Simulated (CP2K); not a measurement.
# AlH2BrO (SMILES [OH][AlH][Br]) at GFN1-xTB

Aim: the vertical ionisation energy of AlH2BrO at GFN1-xTB, from 2 runs. 

The calculation is run with CP2K 2026.2.

3 further runs of the same task are left out: 1 that didn't finish, 2 set aside as unsound or not needed.

## (1) The molecule

The species is AlH2BrO (5 atoms), meant as a singlet with charge 0. As SMILES, `[OH][AlH][Br]`. Geometry: a GFN2-xTB relaxation, a rough one for these elements and not checked as a minimum. This is one conformer, not always the lowest.

Bond lengths: O1–Al2 1.634 Å, Al2–Br3 2.248 Å, O1–H4 0.948 Å, Al2–H5 1.506 Å. Angles: O1–Al2–Br3 123.3°, O1–Al2–H5 118.5°, Br3–Al2–H5 118.2°, Al2–O1–H4 177.9°.

## (2) Energy and gradient at GFN1-xTB

File molecule.pdb:

```
HETATM    1 O    MOL A   1      -1.060  -0.324  -0.422  1.00  0.00           O
HETATM    2 Al   MOL A   1       0.351   0.258   0.161  1.00  0.00          AL
HETATM    3 Br   MOL A   1       2.130  -1.042   0.609  1.00  0.00          BR
HETATM    4 H    MOL A   1      -1.891  -0.629  -0.760  1.00  0.00           H
HETATM    5 H    MOL A   1       0.470   1.738   0.412  1.00  0.00           H
END
```

File job.inp:

```
&GLOBAL
 PROJECT job
 RUN_TYPE ENERGY_FORCE
 PRINT_LEVEL MEDIUM
&END GLOBAL

&FORCE_EVAL
 METHOD Quickstep
 &DFT
  # Quickstep
  &QS
   METHOD XTB
   EPS_DEFAULT 1.0E-10
   &XTB
    GFN_TYPE TBLITE
    &TBLITE
     METHOD GFN1
    &END TBLITE
    CHECK_ATOMIC_CHARGES F
   &END XTB
  &END QS
  # isolated system
  &POISSON
   PERIODIC NONE
   POISSON_SOLVER ANALYTIC
  &END POISSON
  # SCF settings
  &SCF
   SCF_GUESS ATOMIC
   EPS_SCF 1.0E-06
   MAX_SCF 150
   ADDED_MOS 8
   &DIAGONALIZATION
    ALGORITHM STANDARD
   &END DIAGONALIZATION
   &MIXING
    METHOD DIRECT_P_MIXING
    ALPHA 0.4
   &END MIXING
  &END SCF
  # extra output
  &PRINT
   &MOMENTS
    PERIODIC F
    REFERENCE COM
    MAX_MOMENT 1
   &END MOMENTS
   &MO ON
    ENERGIES T
    OCCUPATION_NUMBERS T
    NDIGITS 6
    &EACH
     QS_SCF 0
    &END EACH
    ADD_LAST NUMERIC
   &END MO
   &HIRSHFELD OFF
   &END HIRSHFELD
  &END PRINT
 &END DFT
 # atoms, cell and kinds
 &SUBSYS
  &CELL
   ABC 12 10.8 9.4
   PERIODIC NONE
  &END CELL
  &TOPOLOGY
   COORD_FILE_NAME molecule.pdb
   COORD_FILE_FORMAT PDB
   CONN_FILE_FORMAT OFF
   &CENTER_COORDINATES
   &END CENTER_COORDINATES
  &END TOPOLOGY
 &END SUBSYS
 &PRINT
  &FORCES ON
  &END FORCES
 &END PRINT
&END FORCE_EVAL
```

On the command line:

```bash
$ OMP_NUM_THREADS=1 cp2k.psmp -i job.inp -o job.out
```

Log:

```text
CP2K| version string:                                       CP2K version 2026.2
[...]
 GLOBAL| Method name                                                        CP2K
[...]
 GLOBAL| Run type                                                   ENERGY_FORCE
[...]
                             - Atoms:                                          5
[...]
                             - Spherical basis functions:                     26
[...]
 Number of electrons:                                                         18
[...]
  *** SCF run converged in    13 steps ***
[...]
  Fermi energy:                                                -0.26010718155899
[...]
 TB_DIPOLE| Moment [Debye]         -0.53500339       0.15194966      -0.16836519
 TB_DIPOLE| Derivative [a.u.]       0.00000000       0.00000000       0.00000000
[...]
 ENERGY| Total FORCE_EVAL ( QS ) energy [hartree]            -11.075289414556591
 FORCES| Atomic forces [hartree/bohr]
 FORCES|   Atom     x               y               z               |f|
 FORCES|      1 -1.00625859E-02 -7.19087567E-03 -4.58623120E-03   1.31908242E-02
 FORCES|      2  5.24467239E-03  2.40919111E-02  5.25913369E-03   2.52108163E-02
 FORCES|      3  9.17398556E-03 -1.18432982E-02  1.58565759E-03   1.50645290E-02
 FORCES|      4 -2.08296473E-03 -1.66810988E-03 -9.74589264E-04   2.84097816E-03
 FORCES|      5 -2.27310736E-03 -3.38962741E-03 -1.28397081E-03   4.27845441E-03
 FORCES| Sum     9.54097912E-18  1.73472348E-17 -6.50521303E-18
 FORCES| Total atomic force                                       2.08392570E-17
[...]
```

Wall time 1.3 s (1 thread of AMD EPYC 7R43 (Zen 3), shared host); peak memory 0.19 GiB.

## (3) The doublet cation, same level

molecule.pdb is that of step 2.

File gas.inp:

```
&GLOBAL
  PROJECT gas
  RUN_TYPE ENERGY_FORCE
  PRINT_LEVEL MEDIUM
&END

&FORCE_EVAL
  METHOD QS
  &DFT
    CHARGE 1
    MULTIPLICITY 2
    LSD T
    &QS
      METHOD XTB
      EPS_DEFAULT 1.0E-10
      &XTB
        GFN_TYPE TBLITE
        &TBLITE
          METHOD GFN1
        &END
        CHECK_ATOMIC_CHARGES F
      &END
    &END
    &POISSON
      PERIODIC NONE
      POISSON_SOLVER ANALYTIC
    &END
    &SCF
      SCF_GUESS ATOMIC
      EPS_SCF 1.0E-06
      MAX_SCF 150
      ADDED_MOS 4
      &DIAGONALIZATION
        ALGORITHM STANDARD
      &END
      &MIXING
        METHOD DIRECT_P_MIXING
        ALPHA 0.4
      &END
    &END
    &PRINT
      &MOMENTS
        PERIODIC F
        REFERENCE COM
        MAX_MOMENT 1
      &END
      &MO ON
        ENERGIES T
        OCCUPATION_NUMBERS T
        NDIGITS 6
        &EACH
          QS_SCF 0
        &END
        ADD_LAST NUMERIC
      &END
      &HIRSHFELD OFF
      &END
    &END
  &END
  &SUBSYS
    &CELL
      ABC 12 10.8 9.4
      PERIODIC NONE
    &END
    &TOPOLOGY
      COORD_FILE_NAME molecule.pdb
      COORD_FILE_FORMAT PDB
      CONN_FILE_FORMAT OFF
      &CENTER_COORDINATES
      &END
    &END
  &END
  &PRINT
    &FORCES ON
    &END
  &END
&END
```

On the command line:

```bash
$ OMP_NUM_THREADS=1 cp2k.psmp -i gas.inp > gas.out 2>&1
```

Log:

```text
CP2K| version string:                                       CP2K version 2026.2
[...]
 GLOBAL| Method name                                                        CP2K
[...]
 GLOBAL| Run type                                                   ENERGY_FORCE
[...]
                             - Atoms:                                          5
[...]
                             - Spherical basis functions:                     26
[...]
 Number of electrons:                                                          9
[...]
  *** SCF run converged in    21 steps ***
[...]
  Fermi energy:                                                -0.70441094236368
[...]
 TB_DIPOLE| Moment [Debye]         -4.41841529       4.39309165      -0.94840858
 TB_DIPOLE| Derivative [a.u.]       0.00000000       0.00000000       0.00000000
[...]
 ENERGY| Total FORCE_EVAL ( QS ) energy [hartree]            -10.507118823632148
 FORCES| Atomic forces [hartree/bohr]
 FORCES|   Atom     x               y               z               |f|
 FORCES|      1  1.77950717E-02  5.09445533E-03  7.03562765E-03   1.98019723E-02
 FORCES|      2 -1.43028358E-02 -5.31885165E-03 -5.82814207E-03   1.63348871E-02
 FORCES|      3  7.90375440E-03 -2.99562426E-03  2.38294327E-03   8.78188573E-03
 FORCES|      4 -1.17792493E-02 -1.06654519E-03 -4.33143462E-03   1.25956166E-02
 FORCES|      5  3.83258978E-04  4.28656578E-03  7.41005756E-04   4.36699246E-03
 FORCES| Sum     2.72134745E-17 -6.93889390E-18 -3.17671237E-17
 FORCES| Total atomic force                                       4.24013159E-17
[...]
```

It took 1.3 s on 1 thread of AMD EPYC 7R43 (Zen 3), shared host; peak memory 0.19 GiB.

## (4) What came out

At GFN1-xTB:

| quantity | value |
| --- | --- |
| singlet AlH2BrO: total energy | -11.07529 Eh |
| singlet AlH2BrO: dipole moment (from atomic charges alone) | 0.58 D |
| singlet AlH2BrO: HOMO energy | -11.97 eV |
| singlet AlH2BrO: LUMO energy | -6.18 eV |
| singlet AlH2BrO: HOMO–LUMO gap | 5.78 eV |
| singlet AlH2BrO: largest force on an atom | 1.296 eV/Å |
| doublet cation: total energy | -10.50712 Eh |
| doublet cation: HOMO energy (highest over α and β) | -19.42 eV |
| doublet cation: LUMO energy (lowest over α and β) | -18.91 eV |
| doublet cation: largest force on an atom | 1.018 eV/Å |
| vertical ionisation energy (to the doublet cation) | 15.461 eV |

**Reading.** The vertical ionisation energy comes to 15.46 eV (357 kcal/mol). The largest force (singlet AlH2BrO) is 1.30 eV/Å: the shape isn't a stationary point for this species at this level. xTB total energies overstate such differences by several eV unless an empirical shift is taken off; none is applied here. The dipole (singlet AlH2BrO) comes from point charges on the atoms alone, without atomic dipoles, so it is partial.
